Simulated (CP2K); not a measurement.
# CH5B2FO (SMILES BOC(B)F) at PM3

Aim: the vertical electron affinity of CH5B2FO at PM3, from 2 runs. 

The calculation is run with CP2K 2026.2.

4 further runs of the same task are left out: 4 set aside as unsound or not needed.

### 1 Starting point

The species is CH5B2FO (10 atoms), meant as a singlet with charge 0. SMILES: `BOC(B)F`. The shape is that of a GFN2-xTB optimisation. This is one conformer, not always the lowest.

Bond lengths: B1–O2 1.324 Å, O2–C3 1.392 Å, C3–B4 1.585 Å, C3–F5 1.385 Å, B1–H6 1.169 Å, B1–H7 1.182 Å, C3–H8 1.116 Å, B4–H9 1.164 Å, B4–H10 1.163 Å. Some angles: B1–O2–C3 125.4°, O2–C3–B4 116.6°, O2–C3–F5 106.4°, B4–C3–F5 114.1°, O2–B1–H6 115.3°, O2–B1–H7 122.1°, O2–C3–H8 110.2°, B4–C3–H8 104.8°, F5–C3–H8 104.1°, C3–B4–H9 117.9°.

### 2 The energy at PM3

gas.inp

```
&FORCE_EVAL
   METHOD Quickstep
   &DFT
      CHARGE 0
      MULTIPLICITY 1
      &QS
         METHOD PM3
         EPS_DEFAULT 1.0E-10
         &SE
            &COULOMB
               CUTOFF [angstrom] 50
               RC_RANGE [angstrom] 0
            &END COULOMB
            &EXCHANGE
               CUTOFF [angstrom] 50
               RC_RANGE [angstrom] 0
            &END EXCHANGE
         &END SE
      &END QS
      &POISSON
         PERIODIC NONE
         POISSON_SOLVER ANALYTIC
      &END POISSON
      &SCF
         SCF_GUESS ATOMIC
         EPS_SCF 1.0E-06
         MAX_SCF 40
         &OT ON
            MINIMIZER CG
            PRECONDITIONER FULL_ALL
         &END OT
         &OUTER_SCF
            EPS_SCF 1.0E-06
            MAX_SCF 8
         &END OUTER_SCF
      &END SCF
      &PRINT
         &MOMENTS
            PERIODIC F
            REFERENCE COM
            MAX_MOMENT 1
         &END MOMENTS
         &MO_CUBES
            NLUMO 3
            NHOMO -1
            WRITE_CUBE F
         &END MO_CUBES
         &HIRSHFELD OFF
         &END HIRSHFELD
      &END PRINT
   &END DFT
   &SUBSYS
      &CELL
         ABC [angstrom] 19.8 20 19
         PERIODIC NONE
      &END CELL
      &COORD
         B     -1.155130     1.258740     0.782730
         O      0.065930     0.796720     0.560990
         C      0.438850    -0.019720    -0.503430
         B      0.925650    -1.483010    -0.138450
         F      1.348020     0.707540    -1.254470
         H     -1.270410     1.932980     1.731260
         H     -2.063960     0.993970     0.075520
         H     -0.424430    -0.170970    -1.194730
         H      0.373230    -2.041600     0.719800
         H      1.762240    -1.974650    -0.779220
      &END COORD
      &TOPOLOGY
         &CENTER_COORDINATES
         &END CENTER_COORDINATES
      &END TOPOLOGY
   &END SUBSYS
&END FORCE_EVAL
&GLOBAL
   PROJECT gas
   RUN_TYPE ENERGY
   PRINT_LEVEL MEDIUM
&END GLOBAL
```

On the command line:

```
$ OMP_NUM_THREADS=1 cp2k.psmp -i gas.inp > gas.out 2>&1
```

Log:

```text
CP2K| version string:                                       CP2K version 2026.2
[...]
 GLOBAL| Method name                                                        CP2K
[...]
 GLOBAL| Run type                                                         ENERGY
[...]
                             - Atoms:                                         10
[...]
                             - Spherical basis functions:                     25
[...]
 Number of electrons:                                                         28
[...]
     1 OT CG       0.15E+00    0.0     0.34818944       -33.9450174352 -3.39E+01
[...]
     3 OT CG       0.44E+00    0.0     0.00000044       -38.4192656448 -1.83E-10
  *** SCF run converged in     3 steps ***
  Core-core repulsion energy [eV]:                           1931.23289850942751
  Core Hamiltonian energy [eV]:                             -1703.37015256597442
  Two-electron integral energy [eV]:                        -2546.60826178012530
  Electronic energy [eV]:                                   -2976.67428345603685
  Total energy [eV]:                                        -1045.44138494660956
  Atomic reference energy [eV]:                              1041.55372388876162
  Heat of formation [kcal/mol]:                               -89.65160088178966
[...]
 SE_DIPOLE| Moment [Debye]          1.21680612       1.67217607       0.11545248
 SE_DIPOLE| Derivative [a.u.]       0.00000000       0.00000000       0.00000000
 *** WARNING in qs_scf_post_se.F:140 :: Printing of MO cube files not ***
 *** implemented for Semi-Empirical method.                           ***
 ENERGY| Total FORCE_EVAL ( QS ) energy [hartree]            -38.419265644761445
[...]
```

Wall time 0.74 s (1 thread of Arm Neoverse V1, shared host).

### 3 The doublet anion, same level

molecule.inp

```
&GLOBAL
 PROJECT molecule
 RUN_TYPE ENERGY
 PRINT_LEVEL MEDIUM
&END GLOBAL

&FORCE_EVAL
 METHOD Quickstep
 &DFT
  CHARGE -1
  MULTIPLICITY 2
  SPIN_POLARIZED T
  &QS
   METHOD PM3
   EPS_DEFAULT 1.0E-10
   &SE
    &COULOMB
     CUTOFF [angstrom] 50
     RC_RANGE [angstrom] 0
    &END COULOMB
    &EXCHANGE
     CUTOFF [angstrom] 50
     RC_RANGE [angstrom] 0
    &END EXCHANGE
   &END SE
  &END QS
  ! isolated system
  &POISSON
   PERIODIC NONE
   POISSON_SOLVER ANALYTIC
  &END POISSON
  ! self-consistent field
  &SCF
   SCF_GUESS ATOMIC
   EPS_SCF 1.0E-06
   MAX_SCF 100
   ADDED_MOS 8
   &DIAGONALIZATION
    ALGORITHM STANDARD
   &END DIAGONALIZATION
   &MIXING
    METHOD DIRECT_P_MIXING
    ALPHA 0.4
   &END MIXING
  &END SCF
  ! extra output
  &PRINT
   &MOMENTS
    PERIODIC F
    REFERENCE COM
    MAX_MOMENT 1
   &END MOMENTS
   &MO ON
    ENERGIES T
    OCCUPATION_NUMBERS T
    NDIGITS 6
    &EACH
     QS_SCF 0
    &END EACH
    ADD_LAST NUMERIC
   &END MO
   &HIRSHFELD OFF
   &END HIRSHFELD
  &END PRINT
 &END DFT
 &SUBSYS
  ! box in angstrom
  &CELL
   ABC 19.8 20 19
   PERIODIC NONE
  &END CELL
  &COORD
   B     -1.155130     1.258740     0.782730
   O      0.065930     0.796720     0.560990
   C      0.438850    -0.019720    -0.503430
   B      0.925650    -1.483010    -0.138450
   F      1.348020     0.707540    -1.254470
   H     -1.270410     1.932980     1.731260
   H     -2.063960     0.993970     0.075520
   H     -0.424430    -0.170970    -1.194730
   H      0.373230    -2.041600     0.719800
   H      1.762240    -1.974650    -0.779220
  &END COORD
  &TOPOLOGY
   &CENTER_COORDINATES
   &END CENTER_COORDINATES
  &END TOPOLOGY
 &END SUBSYS
&END FORCE_EVAL
```

On the command line:

```
$ OMP_NUM_THREADS=1 cp2k.psmp molecule.inp > molecule.out
```

Log:

```text
CP2K| version string:                                       CP2K version 2026.2
[...]
 GLOBAL| Method name                                                        CP2K
[...]
 GLOBAL| Run type                                                         ENERGY
[...]
                             - Atoms:                                         10
[...]
                             - Spherical basis functions:                     25
[...]
 Number of electrons:                                                         15
[...]
     1 P_Mix/Diag. 0.40E+00    0.0     0.30972636       -32.6697893494 -3.27E+01
[...]
    32 DIIS/Diag.  0.23E-06    0.0     0.00000075       -38.4233093669 -3.98E-12
  *** SCF run converged in    32 steps ***
  Core-core repulsion energy [eV]:                           1931.23289850942751
  Core Hamiltonian energy [eV]:                             -1726.15687327004775
  Two-electron integral energy [eV]:                        -2501.25489092507269
  Electronic energy [eV]:                                   -2976.78431873258387
  Total energy [eV]:                                        -1045.55142022315636
  Atomic reference energy [eV]:                              1041.55372388876162
  Heat of formation [kcal/mol]:                               -92.18907484083938
[...]
 SE_DIPOLE| Moment [Debye]          2.60506873      -5.37695924       0.58408262
 SE_DIPOLE| Derivative [a.u.]       0.00000000       0.00000000       0.00000000
 ENERGY| Total FORCE_EVAL ( QS ) energy [hartree]            -38.423309366945034
[...]
```

Run time: 0.34 s. Hardware: 1 thread of Arm Neoverse V1, shared host.

### 4 Results

Level: PM3.

| quantity | value |
| --- | --- |
| singlet CH5B2FO: total energy | -38.41927 Eh |
| singlet CH5B2FO: dipole moment | 2.07 D |
| singlet CH5B2FO: heat of formation | -89.7 kcal/mol |
| doublet anion: total energy | -38.42331 Eh |
| doublet anion: HOMO energy (highest over α and β) | -0.50 eV |
| doublet anion: LUMO energy (lowest over α and β) | 4.69 eV |
| doublet anion: heat of formation | -92.2 kcal/mol |
| vertical electron affinity (to the doublet anion) | 0.110 eV |

**Reading.** At fixed nuclei the extra electron is bound by 0.11 eV (2.5 kcal/mol). A minimal valence basis can't be trusted even for the sign of an electron affinity.
